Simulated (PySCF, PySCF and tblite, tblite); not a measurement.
# Cl₂F₃HSSi₂: conformers and averaged spectra, part 2 of 4

PySCF and tblite. Atoms count from 0.

### 4 GFN2-xTB relaxation, conformer 7

Job settings and geometry (Å):

```
{"job": {"xc": "GFN2-xTB", "basis": "xTB", "kind": "relax"}, "charge": 0, "multiplicity": 1}
F     -1.193200    -1.036100    -0.998100
Si    -1.487200    -0.247800     0.355900
Cl    -2.334200     1.554800    -0.025800
S      0.256100     0.027700     1.522100
Si     1.542700     0.083300    -0.138500
F      1.422700    -1.264400    -0.999000
F      3.045300     0.186100     0.411000
Cl     1.221400     1.727000    -1.319500
H     -2.460000    -1.024700     1.166800
```

Standard output:

```text
step      E/eV     max force
  0    -838.53400    2.042
  1    -838.63340    0.985
  2    -838.68558    0.484
  3    -838.69818    0.393
  4    -838.74230    0.499
  5    -838.75560    0.386
  6    -838.77164    0.270
  7    -838.77562    0.132
  8    -838.77781    0.104
  9    -838.77910    0.137
 10    -838.78138    0.212
 11    -838.78464    0.260
 12    -838.78841    0.244
 13    -838.79106    0.179
 14    -838.79258    0.116
 15    -838.79383    0.132
 16    -838.79553    0.201
 17    -838.79787    0.214
 18    -838.80054    0.216
 19    -838.80247    0.161
 20    -838.80341    0.075
 21    -838.80375    0.050
 22    -838.80384    0.033
 23    -838.80384    0.033
 24    -838.80387    0.032
 25    -838.80402    0.034
 26    -838.80409    0.040
 27    -838.80424    0.035
 28    -838.80431    0.019
 29    -838.80433    0.014
 30    -838.80435    0.014
 31    -838.80437    0.021
 32    -838.80440    0.025
 33    -838.80443    0.021
 34    -838.80446    0.019
 35    -838.80448    0.015
 36    -838.80449    0.013
 37    -838.80451    0.013
 38    -838.80453    0.018
 39    -838.80457    0.026
 40    -838.80465    0.033
 41    -838.80474    0.034
 42    -838.80482    0.031
 43    -838.80488    0.020
 44    -838.80496    0.030
 45    -838.80507    0.037
 46    -838.80524    0.045
 47    -838.80543    0.041
 48    -838.80556    0.029
 49    -838.80562    0.017
 50    -838.80565    0.013
 51    -838.80566    0.013
 52    -838.80568    0.014
 53    -838.80570    0.013
 54    -838.80572    0.011
 55    -838.80573    0.006
 56    -838.80573    0.005
 57    -838.80574    0.006
 58    -838.80574    0.009
 59    -838.80575    0.009
 60    -838.80575    0.007
 61    -838.80575    0.004
 62    -838.80576    0.003
```

The energy fell by 0.272 eV, and the atoms moved 0.20 Å (root mean square).

**GFN2-xTB relaxation, conformer 8**

Job settings and geometry (Å):

```
{"job": {"xc": "GFN2-xTB", "basis": "xTB", "kind": "relax"}, "charge": 0, "multiplicity": 1}
F      1.553100     1.510600     0.735200
Si     1.458600     0.115800    -0.039100
Cl     3.276200    -0.257300    -0.922700
S     -0.020400     0.231000    -1.541500
Si    -1.548900     0.002000    -0.079400
F     -2.923800     0.540500    -0.720300
F     -1.233700     0.836900     1.238500
Cl    -1.777300    -1.971700     0.380200
H      1.229800    -1.001700     0.924000
```

Standard output:

```text
step      E/eV     max force
  0    -838.47509    2.139
  1    -838.58607    1.204
  2    -838.65076    0.501
  3    -838.66217    0.382
  4    -838.69045    0.372
  5    -838.70067    0.373
  6    -838.71759    0.324
  7    -838.72235    0.204
  8    -838.72564    0.145
  9    -838.72752    0.181
 10    -838.73067    0.251
 11    -838.73527    0.323
 12    -838.74152    0.372
 13    -838.74769    0.348
 14    -838.75224    0.232
 15    -838.75471    0.143
 16    -838.75665    0.177
 17    -838.75908    0.160
 18    -838.76177    0.201
 19    -838.76460    0.168
 20    -838.76680    0.115
 21    -838.76787    0.076
 22    -838.76830    0.057
 23    -838.76861    0.060
 24    -838.76904    0.060
 25    -838.76963    0.073
 26    -838.77014    0.060
 27    -838.77037    0.031
 28    -838.77037    0.031
 29    -838.77043    0.024
 30    -838.77059    0.036
 31    -838.77066    0.038
 32    -838.77077    0.024
 33    -838.77082    0.017
 34    -838.77086    0.025
 35    -838.77092    0.039
 36    -838.77105    0.055
 37    -838.77128    0.059
 38    -838.77157    0.062
 39    -838.77179    0.041
 40    -838.77191    0.029
 41    -838.77202    0.039
 42    -838.77227    0.056
 43    -838.77277    0.101
 44    -838.77360    0.127
 45    -838.77422    0.093
 46    -838.77463    0.048
 47    -838.77499    0.050
 48    -838.77534    0.082
 49    -838.77616    0.134
 50    -838.77743    0.176
 51    -838.77898    0.156
 52    -838.78012    0.095
 53    -838.78046    0.071
 54    -838.78083    0.120
 55    -838.78127    0.076
 56    -838.78167    0.046
 57    -838.78258    0.049
 58    -838.78301    0.054
 59    -838.78319    0.032
 60    -838.78331    0.032
 61    -838.78341    0.031
 62    -838.78356    0.041
 63    -838.78382    0.063
 64    -838.78423    0.074
 65    -838.78472    0.078
 66    -838.78512    0.045
 67    -838.78537    0.067
 68    -838.78566    0.076
 69    -838.78615    0.087
 70    -838.78735    0.091
 71    -838.78812    0.057
 72    -838.78826    0.084
 73    -838.78858    0.038
 74    -838.78868    0.039
 75    -838.78949    0.051
 76    -838.78990    0.061
 77    -838.79038    0.055
 78    -838.79065    0.039
 79    -838.79088    0.036
 80    -838.79106    0.043
 81    -838.79124    0.041
 82    -838.79143    0.054
 83    -838.79168    0.049
 84    -838.79206    0.043
 85    -838.79272    0.051
 86    -838.79307    0.072
 87    -838.79358    0.068
 88    -838.79389    0.059
 89    -838.79414    0.053
 90    -838.79434    0.047
 91    -838.79492    0.061
 92    -838.79530    0.074
 93    -838.79594    0.073
 94    -838.79645    0.046
 95    -838.79700    0.041
 96    -838.79750    0.046
 97    -838.79791    0.042
 98    -838.79786    0.091
 99    -838.79815    0.036
100    -838.79827    0.026
101    -838.79833    0.025
102    -838.79849    0.033
103    -838.79861    0.032
104    -838.79875    0.025
105    -838.79883    0.016
106    -838.79886    0.014
107    -838.79888    0.010
108    -838.79889    0.008
109    -838.79889    0.009
110    -838.79890    0.010
111    -838.79891    0.011
112    -838.79893    0.015
113    -838.79897    0.020
114    -838.79904    0.021
115    -838.79911    0.020
116    -838.79915    0.015
117    -838.79916    0.012
118    -838.79917    0.011
119    -838.79919    0.012
120    -838.79923    0.016
121    -838.79928    0.014
122    -838.79930    0.009
123    -838.79931    0.006
124    -838.79931    0.006
125    -838.79932    0.007
126    -838.79932    0.007
127    -838.79933    0.007
128    -838.79934    0.005
129    -838.79934    0.003
```

Gain 0.324 eV; displacement 0.72 Å root mean square.

GFN2-xTB relaxation, conformer 9:

Job settings and geometry (Å):

```
{"job": {"xc": "GFN2-xTB", "basis": "xTB", "kind": "relax"}, "charge": 0, "multiplicity": 1}
F     -2.805300    -0.066800     0.938800
Si    -1.501600    -0.145600     0.020600
Cl    -1.885500    -1.368700    -1.563000
S      0.044700    -0.998200     1.193200
Si     1.528400     0.040900     0.128600
F      1.198300     0.052700    -1.446500
F      2.936800    -0.685000     0.346400
Cl     1.678500     1.967500     0.817700
H     -1.180900     1.209100    -0.461000
```

Standard output:

```text
step      E/eV     max force
  0    -838.52532    1.502
  1    -838.60210    0.828
  2    -838.65208    0.407
  3    -838.66095    0.356
  4    -838.69384    0.452
  5    -838.70311    0.428
  6    -838.72151    0.187
  7    -838.72447    0.160
  8    -838.72764    0.220
  9    -838.73072    0.279
 10    -838.73704    0.347
 11    -838.74468    0.381
 12    -838.75276    0.379
 13    -838.75932    0.314
 14    -838.76335    0.194
 15    -838.76562    0.138
 16    -838.76803    0.148
 17    -838.77038    0.149
 18    -838.77262    0.141
 19    -838.77448    0.114
 20    -838.77550    0.069
 21    -838.77589    0.046
 22    -838.77614    0.048
 23    -838.77649    0.056
 24    -838.77700    0.065
 25    -838.77752    0.064
 26    -838.77782    0.042
 27    -838.77794    0.030
 28    -838.77794    0.030
 29    -838.77799    0.029
 30    -838.77835    0.029
 31    -838.77840    0.026
 32    -838.77849    0.024
 33    -838.77853    0.027
 34    -838.77864    0.042
 35    -838.77879    0.052
 36    -838.77905    0.056
 37    -838.77934    0.054
 38    -838.77957    0.044
 39    -838.77975    0.037
 40    -838.77997    0.059
 41    -838.78040    0.094
 42    -838.78124    0.128
 43    -838.78237    0.124
 44    -838.78304    0.070
 45    -838.78348    0.048
 46    -838.78371    0.048
 47    -838.78409    0.066
 48    -838.78472    0.106
 49    -838.78560    0.134
 50    -838.78634    0.111
 51    -838.78673    0.046
 52    -838.78688    0.049
 53    -838.78708    0.060
 54    -838.78741    0.059
 55    -838.78782    0.057
 56    -838.78805    0.034
 57    -838.78816    0.020
 58    -838.78820    0.017
 59    -838.78823    0.018
 60    -838.78830    0.027
 61    -838.78842    0.036
 62    -838.78856    0.033
 63    -838.78867    0.036
 64    -838.78875    0.032
 65    -838.78884    0.038
 66    -838.78898    0.046
 67    -838.78914    0.035
 68    -838.78924    0.017
 69    -838.78929    0.020
 70    -838.78933    0.022
 71    -838.78939    0.026
 72    -838.78948    0.029
 73    -838.78955    0.020
 74    -838.78958    0.016
 75    -838.78959    0.015
 76    -838.78962    0.016
 77    -838.78966    0.022
 78    -838.78972    0.025
 79    -838.78978    0.017
 80    -838.78980    0.009
 81    -838.78981    0.010
 82    -838.78982    0.011
 83    -838.78984    0.016
 84    -838.78989    0.025
 85    -838.78999    0.034
 86    -838.79011    0.034
 87    -838.79021    0.024
 88    -838.79030    0.028
 89    -838.79043    0.039
 90    -838.79069    0.056
 91    -838.79122    0.082
 92    -838.79197    0.099
 93    -838.79286    0.073
 94    -838.79255    0.180
 95    -838.79368    0.054
 96    -838.79399    0.038
 97    -838.79435    0.070
 98    -838.79467    0.084
 99    -838.79542    0.035
100    -838.79455    0.158
101    -838.79584    0.031
102    -838.79604    0.028
103    -838.79560    0.121
104    -838.79624    0.022
105    -838.79632    0.018
106    -838.79639    0.026
107    -838.79642    0.014
108    -838.79643    0.012
109    -838.79646    0.013
110    -838.79648    0.019
111    -838.79651    0.021
112    -838.79653    0.019
113    -838.79655    0.013
114    -838.79656    0.007
115    -838.79657    0.004
116    -838.79657    0.004
```

The energy fell by 0.271 eV, and the atoms moved 0.60 Å (root mean square).

### 5 Shieldings, conformer 1: WP04/pcSseg-1 in water

Job settings and geometry (Å):

```
{"job": {"xc": "WP04", "basis": "pcSseg-1", "solvent": "water", "kind": "nmr", "pop": true}, "charge": 0, "multiplicity": 1}
F     -2.785998     1.306233    -0.271503
Si    -1.634737     0.202361    -0.134310
Cl    -2.039482    -0.924874     1.443299
S      0.130296     1.422517     0.135630
Si     1.644302    -0.054303     0.070442
F      1.434226    -0.966432    -1.227285
F      1.386900    -1.167630     1.187274
Cl     3.471155     0.660576     0.179153
H     -1.593100    -0.472453    -1.407881
```

Standard output:

```text
coarse grid: 12000 points
cycle   1  E = -2221.0776768491  dE =  1.100e+00  |g| = 1.504e+00  |ddm| = 3.203e+00
cycle   2  E = -2220.4927108878  dE =  5.850e-01  |g| = 2.462e+00  |ddm| = 2.505e+00
cycle   3  E = -2221.4133167556  dE = -9.206e-01  |g| = 2.090e-01  |ddm| = 1.649e+00
cycle   4  E = -2221.4205928949  dE = -7.276e-03  |g| = 6.859e-02  |ddm| = 2.487e-01
cycle   5  E = -2221.4214451492  dE = -8.523e-04  |g| = 1.836e-02  |ddm| = 7.559e-02
cycle   6  E = -2221.4215058184  dE = -6.067e-05  |g| = 5.303e-03  |ddm| = 1.764e-02
cycle   7  E = -2221.4215093314  dE = -3.513e-06  |g| = 1.771e-03  |ddm| = 3.706e-03
final grid: 99280 points
cycle   8  E = -2221.4875342839  dE = -4.242e-05  |g| = 4.198e-03  |ddm| = 1.656e-02
cycle   9  E = -2221.4875320761  dE =  2.208e-06  |g| = 5.796e-03  |ddm| = 5.818e-03
cycle  10  E = -2221.4875367331  dE = -4.657e-06  |g| = 5.455e-04  |ddm| = 3.286e-03
cycle  11  E = -2221.4875367730  dE = -3.992e-08  |g| = 1.813e-04  |ddm| = 5.309e-04
cycle  12  E = -2221.4875367785  dE = -5.492e-09  |g| = 3.473e-05  |ddm| = 1.887e-04
cycle  13  E = -2221.4875367787  dE = -2.542e-10  |g| = 1.175e-05  |ddm| = 4.488e-05
converged SCF energy = -2221.4875367787

GIAO shielding tensors (ppm)
atom      isotropic    diamagn.    paramagn.     s11        s22        s33       span
  0 F      329.157     469.736    -140.579    277.395    332.997    377.077     99.682
  1 Si     335.648     879.082    -543.433    310.027    338.222    358.696     48.669
  2 Cl     840.054    1153.027    -312.973    714.419    815.633    990.109    275.690
  3 S      593.210    1064.651    -471.441    515.287    540.612    723.731    208.444
  4 Si     369.006     879.987    -510.980    338.124    341.517    427.378     89.253
  5 F      295.256     474.430    -179.174    245.534    268.350    371.886    126.352
  6 F      294.233     474.366    -180.133    246.333    266.935    369.431    123.099
  7 Cl     862.914    1151.132    -288.218    766.310    769.823   1052.611    286.301
  8 H       26.430      29.505      -3.075     22.245     24.920     32.125      9.880
```

It took 23 s on 1 thread of Intel Xeon Platinum 8488C, shared host; peak memory 0.82 GiB.

In short: HOMO -9.61 eV, LUMO -2.57 eV; dipole 1.01 D.

### 6 Single-point energy, conformer 1: B3LYP/def2-SVP in water

The job, as its differences from that of step 5:

```diff
@@ -1,2 +1,2 @@
-{"job": {"xc": "WP04", "basis": "pcSseg-1", "solvent": "water", "kind": "nmr", "pop": true}, "charge": 0, "multiplicity": 1}
+{"job": {"xc": "B3LYP", "basis": "def2-SVP", "solvent": "water", "kind": "sp"}, "charge": 0, "multiplicity": 1}
 F     -2.785998     1.306233    -0.271503
```

Standard output:

```text
coarse grid: 12000 points
cycle   1  E = -2196.8709781206  dE =  1.030e+00  |g| = 9.995e-01  |ddm| = 3.362e+00
cycle   2  E = -2196.6216746254  dE =  2.493e-01  |g| = 1.596e+00  |ddm| = 2.057e+00
cycle   3  E = -2197.0535536490  dE = -4.319e-01  |g| = 9.431e-02  |ddm| = 1.236e+00
cycle   4  E = -2197.0553981343  dE = -1.844e-03  |g| = 3.427e-02  |ddm| = 1.483e-01
cycle   5  E = -2197.0556703380  dE = -2.722e-04  |g| = 7.242e-03  |ddm| = 3.955e-02
cycle   6  E = -2197.0556798310  dE = -9.493e-06  |g| = 2.290e-03  |ddm| = 7.016e-03
final grid: 99280 points
cycle   7  E = -2197.2845488494  dE = -1.084e-05  |g| = 4.984e-03  |ddm| = 1.524e-02
cycle   8  E = -2197.2845450751  dE =  3.774e-06  |g| = 6.894e-03  |ddm| = 1.026e-02
cycle   9  E = -2197.2845537040  dE = -8.629e-06  |g| = 5.945e-04  |ddm| = 5.637e-03
cycle  10  E = -2197.2845537762  dE = -7.214e-08  |g| = 8.910e-05  |ddm| = 7.109e-04
cycle  11  E = -2197.2845537780  dE = -1.811e-09  |g| = 2.245e-05  |ddm| = 1.212e-04
cycle  12  E = -2197.2845537781  dE = -1.496e-10  |g| = 3.905e-06  |ddm| = 2.890e-05
converged SCF energy = -2197.2845537781
```

Wall time 6.1 s (1 thread of Intel Xeon Platinum 8488C, shared host); peak memory 0.62 GiB.

Key values: HOMO -8.05 eV, LUMO -0.41 eV; dipole 0.80 D.

### 7 Shieldings, conformer 2: WP04/pcSseg-1 in water

Job settings and geometry (Å):

```
{"job": {"xc": "WP04", "basis": "pcSseg-1", "solvent": "water", "kind": "nmr", "pop": false}, "charge": 0, "multiplicity": 1}
F      1.153098     1.424574     0.840971
Si     1.618425    -0.038928     0.364135
Cl     3.485477     0.073026    -0.272944
S      0.349818    -0.571208    -1.296296
Si    -1.565018    -0.094980    -0.516175
F     -1.686754    -0.709272     0.954378
F     -2.605543    -0.995025    -1.313532
Cl    -2.116125     1.797122    -0.516583
H      1.380183    -0.879315     1.511527
```

Standard output:

```text
coarse grid: 12000 points
cycle   1  E = -2221.0805215533  dE =  1.098e+00  |g| = 1.502e+00  |ddm| = 3.206e+00
cycle   2  E = -2220.4993642020  dE =  5.812e-01  |g| = 2.458e+00  |ddm| = 2.486e+00
cycle   3  E = -2221.4148315686  dE = -9.155e-01  |g| = 2.075e-01  |ddm| = 1.626e+00
cycle   4  E = -2221.4220698132  dE = -7.238e-03  |g| = 6.722e-02  |ddm| = 2.513e-01
cycle   5  E = -2221.4229260858  dE = -8.563e-04  |g| = 1.764e-02  |ddm| = 7.862e-02
cycle   6  E = -2221.4229865881  dE = -6.050e-05  |g| = 5.294e-03  |ddm| = 1.873e-02
cycle   7  E = -2221.4229902284  dE = -3.640e-06  |g| = 1.801e-03  |ddm| = 3.560e-03
final grid: 99280 points
cycle   8  E = -2221.4889080229  dE = -3.784e-05  |g| = 4.148e-03  |ddm| = 1.590e-02
cycle   9  E = -2221.4889056131  dE =  2.410e-06  |g| = 5.864e-03  |ddm| = 5.720e-03
cycle  10  E = -2221.4889103855  dE = -4.772e-06  |g| = 4.929e-04  |ddm| = 3.260e-03
cycle  11  E = -2221.4889104146  dE = -2.910e-08  |g| = 1.612e-04  |ddm| = 4.590e-04
cycle  12  E = -2221.4889104190  dE = -4.416e-09  |g| = 3.523e-05  |ddm| = 1.798e-04
cycle  13  E = -2221.4889104193  dE = -2.965e-10  |g| = 9.906e-06  |ddm| = 4.703e-05
converged SCF energy = -2221.4889104193

GIAO shielding tensors (ppm)
atom      isotropic    diamagn.    paramagn.     s11        s22        s33       span
  0 F      313.135     475.782    -162.647    263.851    318.030    357.525     93.674
  1 Si     335.217     880.020    -544.803    326.108    332.534    347.009     20.901
  2 Cl     870.377    1151.474    -281.097    746.034    861.133   1003.965    257.931
  3 S      591.569    1064.771    -473.202    509.624    545.164    719.920    210.297
  4 Si     371.361     879.126    -507.765    326.444    362.409    425.231     98.787
  5 F      295.782     474.395    -178.613    248.107    262.740    376.501    128.394
  6 F      301.185     469.905    -168.720    256.932    268.406    378.217    121.285
  7 Cl     842.023    1152.546    -310.523    736.473    747.339   1042.258    305.785
  8 H       26.508      29.306      -2.797     21.965     25.246     32.315     10.350
```

Run time: 21 s. Hardware: 1 thread of Intel Xeon Platinum 8488C, shared host; peak memory 0.85 GiB.

This run: HOMO -9.59 eV, LUMO -2.70 eV; dipole 1.73 D.

### 8 Single-point energy, conformer 2: B3LYP/def2-SVP in water

The job, as its differences from that of step 7:

```diff
@@ -1,2 +1,2 @@
-{"job": {"xc": "WP04", "basis": "pcSseg-1", "solvent": "water", "kind": "nmr", "pop": false}, "charge": 0, "multiplicity": 1}
+{"job": {"xc": "B3LYP", "basis": "def2-SVP", "solvent": "water", "kind": "sp"}, "charge": 0, "multiplicity": 1}
 F      1.153098     1.424574     0.840971
```

Standard output:

```text
coarse grid: 12000 points
cycle   1  E = -2196.8747978294  dE =  1.027e+00  |g| = 9.938e-01  |ddm| = 3.366e+00
cycle   2  E = -2196.6303741549  dE =  2.444e-01  |g| = 1.585e+00  |ddm| = 2.049e+00
cycle   3  E = -2197.0552425220  dE = -4.249e-01  |g| = 9.343e-02  |ddm| = 1.227e+00
cycle   4  E = -2197.0570987173  dE = -1.856e-03  |g| = 3.318e-02  |ddm| = 1.509e-01
cycle   5  E = -2197.0573698362  dE = -2.711e-04  |g| = 6.836e-03  |ddm| = 4.105e-02
cycle   6  E = -2197.0573787984  dE = -8.962e-06  |g| = 2.351e-03  |ddm| = 6.845e-03
final grid: 99280 points
cycle   7  E = -2197.2861945904  dE = -9.625e-06  |g| = 5.196e-03  |ddm| = 1.559e-02
cycle   8  E = -2197.2861902378  dE =  4.353e-06  |g| = 7.345e-03  |ddm| = 1.011e-02
cycle   9  E = -2197.2861994985  dE = -9.261e-06  |g| = 5.685e-04  |ddm| = 5.681e-03
cycle  10  E = -2197.2861995660  dE = -6.750e-08  |g| = 8.855e-05  |ddm| = 7.094e-04
cycle  11  E = -2197.2861995679  dE = -1.877e-09  |g| = 2.143e-05  |ddm| = 1.237e-04
cycle  12  E = -2197.2861995680  dE = -1.301e-10  |g| = 3.521e-06  |ddm| = 2.755e-05
converged SCF energy = -2197.2861995680
```

It took 6.2 s on 1 thread of Intel Xeon Platinum 8488C, shared host; peak memory 0.63 GiB.

Key values: HOMO -8.04 eV, LUMO -0.61 eV; dipole 1.64 D.

### 9 Shieldings, conformer 3: WP04/pcSseg-1 in water

Job settings and geometry (Å):

```
{"job": {"xc": "WP04", "basis": "pcSseg-1", "solvent": "water", "kind": "nmr", "pop": false}, "charge": 0, "multiplicity": 1}
F      2.889188     1.110677     0.100052
Si     1.586842     0.201917     0.291152
Cl     1.947779    -1.576334    -0.517773
S      0.071872     1.308237    -0.769695
Si    -1.579971    -0.011242    -0.634223
F     -2.895110     0.875882    -0.726109
F     -1.677621    -0.572880     0.860022
Cl    -1.653555    -1.518058    -1.907270
H      1.324138     0.187795     1.708749
```

Standard output:

```text
coarse grid: 12000 points
cycle   1  E = -2221.0768119672  dE =  1.099e+00  |g| = 1.503e+00  |ddm| = 3.203e+00
cycle   2  E = -2220.4787946157  dE =  5.980e-01  |g| = 2.475e+00  |ddm| = 2.516e+00
cycle   3  E = -2221.4135583941  dE = -9.348e-01  |g| = 2.069e-01  |ddm| = 1.656e+00
cycle   4  E = -2221.4207134476  dE = -7.155e-03  |g| = 6.622e-02  |ddm| = 2.454e-01
cycle   5  E = -2221.4214992573  dE = -7.858e-04  |g| = 1.844e-02  |ddm| = 7.523e-02
cycle   6  E = -2221.4215654721  dE = -6.621e-05  |g| = 5.099e-03  |ddm| = 1.874e-02
cycle   7  E = -2221.4215688025  dE = -3.330e-06  |g| = 1.780e-03  |ddm| = 3.444e-03
final grid: 99280 points
cycle   8  E = -2221.4879339987  dE = -3.829e-05  |g| = 4.215e-03  |ddm| = 1.519e-02
cycle   9  E = -2221.4879317943  dE =  2.204e-06  |g| = 5.810e-03  |ddm| = 6.164e-03
cycle  10  E = -2221.4879365815  dE = -4.787e-06  |g| = 5.768e-04  |ddm| = 3.407e-03
cycle  11  E = -2221.4879366265  dE = -4.503e-08  |g| = 1.998e-04  |ddm| = 5.531e-04
cycle  12  E = -2221.4879366328  dE = -6.278e-09  |g| = 3.416e-05  |ddm| = 1.868e-04
cycle  13  E = -2221.4879366330  dE = -2.469e-10  |g| = 1.146e-05  |ddm| = 4.243e-05
converged SCF energy = -2221.4879366330

GIAO shielding tensors (ppm)
atom      isotropic    diamagn.    paramagn.     s11        s22        s33       span
  0 F      327.999     469.670    -141.671    279.559    330.297    374.141     94.582
  1 Si     337.024     879.251    -542.227    318.545    341.044    351.482     32.937
  2 Cl     837.463    1153.560    -316.097    711.357    817.223    983.808    272.451
  3 S      588.475    1064.544    -476.069    520.894    557.104    687.426    166.532
  4 Si     370.441     879.291    -508.849    325.163    361.930    424.232     99.069
  5 F      301.089     469.879    -168.790    255.805    268.912    378.551    122.745
  6 F      292.850     475.104    -182.254    246.176    259.398    372.974    126.798
  7 Cl     841.365    1152.499    -311.134    737.133    748.729   1038.235    301.102
  8 H       26.456      29.601      -3.145     22.439     24.346     32.583     10.145
```

Wall time 21 s (1 thread of Intel Xeon Platinum 8488C, shared host); peak memory 0.85 GiB.

In short: HOMO -9.60 eV, LUMO -2.54 eV; dipole 1.31 D.

(Continued in part 3 of 4.)
